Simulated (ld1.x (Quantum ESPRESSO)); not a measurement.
# Nd: generating and testing an ultrasoft potential

Do these settings give a usable potential? It is generated, then checked for transferability, scattering, ghosts and hardness.

The numbers are computed with ld1.x (Quantum ESPRESSO) 7.5 (PBEsol, scalar-relativistic, spin-unpolarised reference atom).

## 1. Settings

The settings as typed:

* element: neodymium (Nd, Z = 60)
* type: ultrasoft
* frozen core: [Kr] 4d10
* valence charge: 14
* reference configuration: 4f4 5s2 5p6 5d0 6s2 6p0
* partial waves: 5s (bound): rcut 1.90, rcutus 2.20 bohr; 6s (bound): rcut 1.90, rcutus 2.20 bohr; 5p (bound): rcut 2.25, rcutus 2.90 bohr; 6p (bound, empty): rcut 2.25, rcutus 2.90 bohr; 5d (bound, empty): rcut 2.95, rcutus 3.55 bohr; 5d channel at 1.35 Ry: rcut 2.95, rcutus 3.55 bohr; 4f (bound): rcut 1.40, rcutus 1.60 bohr; 4f channel at 0.2 Ry: rcut 1.40, rcutus 1.60 bohr
* local potential: all-electron potential smoothed inside 2.85 bohr (lloc = -2)
* core correction: a·sin(br)/r model core inside 0.95 bohr
* augmentation charge: built from norm-conserving waves at rcut, not smoothed further

The outer shells as boxes (Hund's rule for the drawing; the calculation is spin-unpolarised):

```
[Kr] core
4d [↑↓][↑↓][↑↓][↑↓][↑↓]
4f [↑ ][↑ ][↑ ][↑ ][  ][  ][  ]
5s [↑↓]
5p [↑↓][↑↓][↑↓]
5d [  ][  ][  ][  ][  ]
6s [↑↓]
6p [  ][  ][  ]
```

An earlier all-electron run gives the scale for the radii.

All-electron outer shells of the reference configuration (PBEsol, scalar-relativistic, ld1.x):

```
shell  level (eV)  outermost node (bohr)  outermost maximum (bohr)
   4p     -225.70                   0.32                      0.59
   4d     -116.57                   0.29                      0.62
   5s      -40.49                   0.72                      1.32
   5p      -22.10                   0.77                      1.50
   6s       -3.52                   1.77                      3.78
   5d       -1.93                   0.88                      2.24
   4f       -1.79                      –                      0.67
   6p       -1.22                   2.14                      5.04
```

## 2. Generation

The input, Nd.in:

```
 &input
   title='Nd', zed=60., rel=1, dft='PBESOL', iswitch=3,
   config='[Xe] 4f4 5d0 6s2 6p0',
   nld=4, rlderiv=3.85, eminld=-5.0, emaxld=5.0, deld=0.02
 /
 &inputp
   pseudotype=3, tm=.true., lloc=-2, rcloc=2.85,
   nlcc=.true., rcore=0.95,
   file_pseudopw='Nd.UPF', file_wfcaegen='ae.wfc', file_wfcncgen='nc.wfc', file_beta='beta', file_chi='chi', file_wfcusgen='us.wfc'
 /
8
5S  1  0   2.00   0.00  1.90  2.20  0.0
6S  2  0   2.00   0.00  1.90  2.20  0.0
5P  2  1   6.00   0.00  2.25  2.90  0.0
6P  3  1   0.00   0.00  2.25  2.90  0.0
5D  3  2   0.00   0.00  2.95  3.55  0.0
5D  3  2   0.00   1.35  2.95  3.55  0.0
4F  4  3   4.00   0.00  1.40  1.60  0.0
4F  4  3   0.00   0.20  1.40  1.60  0.0
 &test
   configts(1)='4f4 5s2 5p6 5d0 6s2 6p0'
 /
```

Started as:

```sh
$ ld1.x < Nd.in > Nd.out
```

The output, Nd.out (without the banner and most projector matrices):

```text
     Program LD1 v.7.5
     --------------------------- All-electron run ----------------------------

     Nd
     scalar relativistic calculation

     atomic number is 60.00
     dft =PBESOL   lsd =0 sic =0 latt =0  beta=0.20 tr2=1.0E-14
     Exchange-correlation= PBESOL
                           (   1   4  10   8   0   0   0)
     mesh =1257 r(mesh) = 100.04854 a.u. xmin = -7.00 dx = 0.01250
     1 Ry =  13.60569312 eV, c = 137.03599908

     n l     nl                  e(Ry)          e(Ha)          e(eV)
     1 0     1S 1( 2.00)     -3188.7072     -1594.3536    -43384.5722
     2 0     2S 1( 2.00)      -515.7742      -257.8871     -7017.4660
     2 1     2P 1( 6.00)      -461.1226      -230.5613     -6273.8919
     3 0     3S 1( 2.00)      -111.8826       -55.9413     -1522.2398
     3 1     3P 1( 6.00)       -94.6497       -47.3249     -1287.7753
     4 0     4S 1( 2.00)       -22.2330       -11.1165      -302.4951
     4 1     4P 1( 6.00)       -16.5884        -8.2942      -225.6970
     3 2     3D 1(10.00)       -70.7331       -35.3665      -962.3723
     5 0     5S 1( 2.00)        -2.9759        -1.4879       -40.4886
     5 1     5P 1( 6.00)        -1.6241        -0.8120       -22.0968
     4 2     4D 1(10.00)        -8.5677        -4.2839      -116.5699
     4 3     4F 1( 4.00)        -0.1313        -0.0656        -1.7861
     5 2     5D 1( 0.00)        -0.1420        -0.0710        -1.9323
     6 0     6S 1( 2.00)        -0.2587        -0.1294        -3.5199
     6 1     6P 1( 0.00)        -0.0894        -0.0447        -1.2164

     final scf error:  3.2E-15 reached in  36 iterations

     Etot =  -19240.940559 Ry,   -9620.470279 Ha, -261786.332642 eV

     Ekin =   20478.088170 Ry,   10239.044085 Ha,  278618.583385 eV
     Encl =  -46739.732099 Ry,  -23369.866050 Ha, -635926.451591 eV
     Eh   =    7457.887159 Ry,    3728.943579 Ha,  101469.724029 eV
     Exc  =    -437.183789 Ry,    -218.591894 Ha,   -5948.188465 eV

     normalization and overlap integrals

     s(1S/1S) =  1.000000  <r> =   0.0236  <r2> =    0.0008  r(max) =   0.0151
     s(2S/2S) =  1.000000  <r> =   0.1010  <r2> =    0.0120  r(max) =   0.0857
     s(2P/2P) =  1.000000  <r> =   0.0888  <r2> =    0.0096  r(max) =   0.0693
     s(3S/3S) =  1.000000  <r> =   0.2664  <r2> =    0.0811  r(max) =   0.2449
     s(3P/3P) =  1.000000  <r> =   0.2646  <r2> =    0.0811  r(max) =   0.2389
     s(4S/4S) =  1.000000  <r> =   0.6074  <r2> =    0.4164  r(max) =   0.5659
     s(4P/4P) =  1.000000  <r> =   0.6433  <r2> =    0.4707  r(max) =   0.5875
     s(3D/3D) =  1.000000  <r> =   0.2418  <r2> =    0.0688  r(max) =   0.1956
     s(5S/5S) =  1.000000  <r> =   1.4723  <r2> =    2.4392  r(max) =   1.3240
     s(5P/5P) =  1.000000  <r> =   1.7290  <r2> =    3.4006  r(max) =   1.5003
     s(4D/4D) =  1.000000  <r> =   0.7073  <r2> =    0.5807  r(max) =   0.6176
     s(4F/4F) =  1.000001  <r> =   1.1288  <r2> =    1.8389  r(max) =   0.6657
     s(5D/5D) =  1.000000  <r> =   3.3084  <r2> =   13.6163  r(max) =   2.2382
     s(6S/6S) =  1.000000  <r> =   4.4142  <r2> =   22.0900  r(max) =   3.7835
     s(6P/6P) =  1.000000  <r> =   6.0693  <r2> =   42.3072  r(max) =   5.0438

     ------------------------ End of All-electron run ------------------------

     --------------------- Generating US pseudopotential ---------------------

      Generating local potential from pseudized AE potential:
      Matching radius rcloc =   2.8500
      Enforcing V''(0)=0 (lloc=-2)

      Local pseudo, rcloc= 2.874 Estimated cut-off energy=     4.05 Ry

      Computing core charge for nlcc:

       r > 0.96 : true rho core
       r < 0.96 : rho core = a sin(br)/r    a=  26.93  b=   2.79

      Integrated core pseudo-charge :  12.09

      Wfc   5S  rcut= 1.879  Using Troullier-Martins method
      Wfc-us  5S rcutus= 2.183  Estimated cut-off energy=    11.33 Ry

      Wfc   6S  rcut= 1.879  Using Troullier-Martins method
      Wfc-us  6S rcutus= 2.183  Estimated cut-off energy=    22.24 Ry

      Wfc   5P  rcut= 2.238  Using Troullier-Martins method
      Wfc-us  5P rcutus= 2.874  Estimated cut-off energy=    10.43 Ry

      Wfc   6P  rcut= 2.238  Using Troullier-Martins method
      Wfc-us  6P rcutus= 2.874  Estimated cut-off energy=    19.42 Ry

      Wfc   5D  rcut= 2.947  Using Troullier-Martins method
      Wfc-us  5D rcutus= 3.510  Estimated cut-off energy=     9.28 Ry

      Wfc   5D  rcut= 2.947  Using Troullier-Martins method
      Wfc-us  5D rcutus= 3.510  Estimated cut-off energy=     8.23 Ry

      Wfc   4F  rcut= 1.392  Using Troullier-Martins method
      Wfc-us  4F rcutus= 1.617  Estimated cut-off energy=    60.50 Ry

      Wfc   4F  rcut= 1.392  Using Troullier-Martins method
      Wfc-us  4F rcutus= 1.617  Estimated cut-off energy=    64.67 Ry

     ------------------- End of pseudopotential generation -------------------

     [... the all-electron block is printed once more ...]


     Computing logarithmic derivative in   3.85521

       Warning: n=4, l=3 expected 0 nodes, found 1
       Setting wfc to zero for this iteration
       (This warning will only be printed once per wavefunction)

       Warning: n=1, l=0 expected 0 nodes, found 1
       Setting wfc to zero for this iteration
       (This warning will only be printed once per wavefunction)

       Zero norm: self consistency problem; state:  1 (l=  3, j=0.0)

       Warning: n=3, l=1 expected 1 nodes, found 2
       Setting wfc to zero for this iteration
       (This warning will only be printed once per wavefunction)

       Zero norm: self consistency problem; state:  6 (l=  1, j=0.0)
     Computing logarithmic derivative in   3.85521
     Computing the partial wave expansion
     R is outside the sphere for l=    0 j= 0.00
     R is outside the sphere for l=    0 j= 0.00
     R is outside the sphere for l=    1 j= 0.00
     R is outside the sphere for l=    1 j= 0.00
     R is outside the sphere for l=    2 j= 0.00
     R is outside the sphere for l=    2 j= 0.00
     R is outside the sphere for l=    3 j= 0.00
     R is outside the sphere for l=    3 j= 0.00

     ---------------------- Testing the pseudopotential ----------------------

     Nd
     scalar relativistic calculation

     atomic number is 60.00   valence charge is 14.00
     dft =PBESOL   lsd =0 sic =0 latt =0  beta=0.20 tr2=1.0E-14
     mesh =1257 r(mesh) = 100.04854 xmin = -7.00 dx = 0.01250

     n l     nl             e AE (Ry)        e PS (Ry)    De AE-PS (Ry)
     4 3     4F   1( 4.00)       -0.13127       -0.22705        0.09577  !
     1 0     5S   1( 2.00)       -2.97586       -3.05988        0.08402  !
     2 1     5P   1( 6.00)       -1.62408       -1.70298        0.07890  !
     3 2     5D   1( 0.00)       -0.14202       -0.18462        0.04261  !
     2 0     6S   1( 2.00)       -0.25871       -0.23615       -0.02256  !
     3 1     6P   1( 0.00)       -0.08940       -0.08940        0.00000

     eps = 8.5E-15  iter = 30

     Etot =  -19240.940559 Ry,   -9620.470279 Ha, -261786.332642 eV
     Etotps =  -140.174551 Ry,     -70.087276 Ha,   -1907.171928 eV

     Ekin =      31.396426 Ry,      15.698213 Ha,     427.170134 eV
     Encl =    -207.255750 Ry,    -103.627875 Ha,   -2819.858136 eV
     Ehrt =      99.603561 Ry,      49.801781 Ha,    1355.175491 eV
     Ecxc =     -44.532218 Ry,     -22.266109 Ha,    -605.891687 eV
     (Ecc =     -25.584424 Ry,     -12.792212 Ha,    -348.093817 eV)
     Epseu=     -19.386571 Ry,      -9.693285 Ha,    -263.767730 eV

     ---------------------- End of pseudopotential test ----------------------
```

It took 3.1 s on 1 thread of Neoverse-V1, shared host. This counts the later configuration tests of the new file too.

Partial waves on a coarse radial grid (AE all-electron, PS pseudo):

| r (bohr) | 6s AE | 6s PS | 6p AE | 6p PS |
| --- | --- | --- | --- | --- |
| 0.178 | -0.0988 | -0.1497 | -0.0701 | -0.0251 |
| 0.355 | 0.0772 | -0.2782 | 0.0473 | -0.0939 |
| 0.533 | 0.1388 | -0.3706 | 0.1043 | -0.1912 |
| 0.710 | -0.0088 | -0.4164 | 0.0277 | -0.2938 |
| 0.888 | -0.1630 | -0.4148 | -0.0756 | -0.3799 |
| 1.065 | -0.2400 | -0.3717 | -0.1492 | -0.4303 |
| 1.243 | -0.2395 | -0.2969 | -0.1825 | -0.4362 |
| 1.420 | -0.1841 | -0.2033 | -0.1806 | -0.3976 |
| 1.598 | -0.0974 | -0.1006 | -0.1532 | -0.3237 |
| 1.775 | 0.0015 | 0.0023 | -0.1099 | -0.2295 |
| 1.953 | 0.1011 | 0.1016 | -0.0575 | -0.1296 |
| 2.130 | 0.1932 | 0.1932 | -0.0016 | -0.0374 |
| 2.308 | 0.2748 | 0.2748 | 0.0547 | 0.0416 |
| 2.485 | 0.3438 | 0.3438 | 0.1087 | 0.1058 |
| 2.662 | 0.4006 | 0.4006 | 0.1594 | 0.1592 |
| 2.840 | 0.4460 | 0.4460 | 0.2063 | 0.2063 |
| 3.018 | 0.4810 | 0.4810 | 0.2490 | 0.2490 |
| 3.195 | 0.5065 | 0.5065 | 0.2870 | 0.2870 |
| 3.373 | 0.5242 | 0.5242 | 0.3209 | 0.3209 |
| 3.550 | 0.5347 | 0.5347 | 0.3504 | 0.3504 |
| 3.728 | 0.5392 | 0.5392 | 0.3760 | 0.3760 |
| 3.905 | 0.5383 | 0.5383 | 0.3974 | 0.3974 |
| 4.083 | 0.5329 | 0.5329 | 0.4151 | 0.4151 |
| 4.260 | 0.5238 | 0.5238 | 0.4291 | 0.4291 |
| 4.438 | 0.5114 | 0.5114 | 0.4399 | 0.4399 |
| 4.615 | 0.4966 | 0.4966 | 0.4474 | 0.4474 |

[end of part 1 of 2]
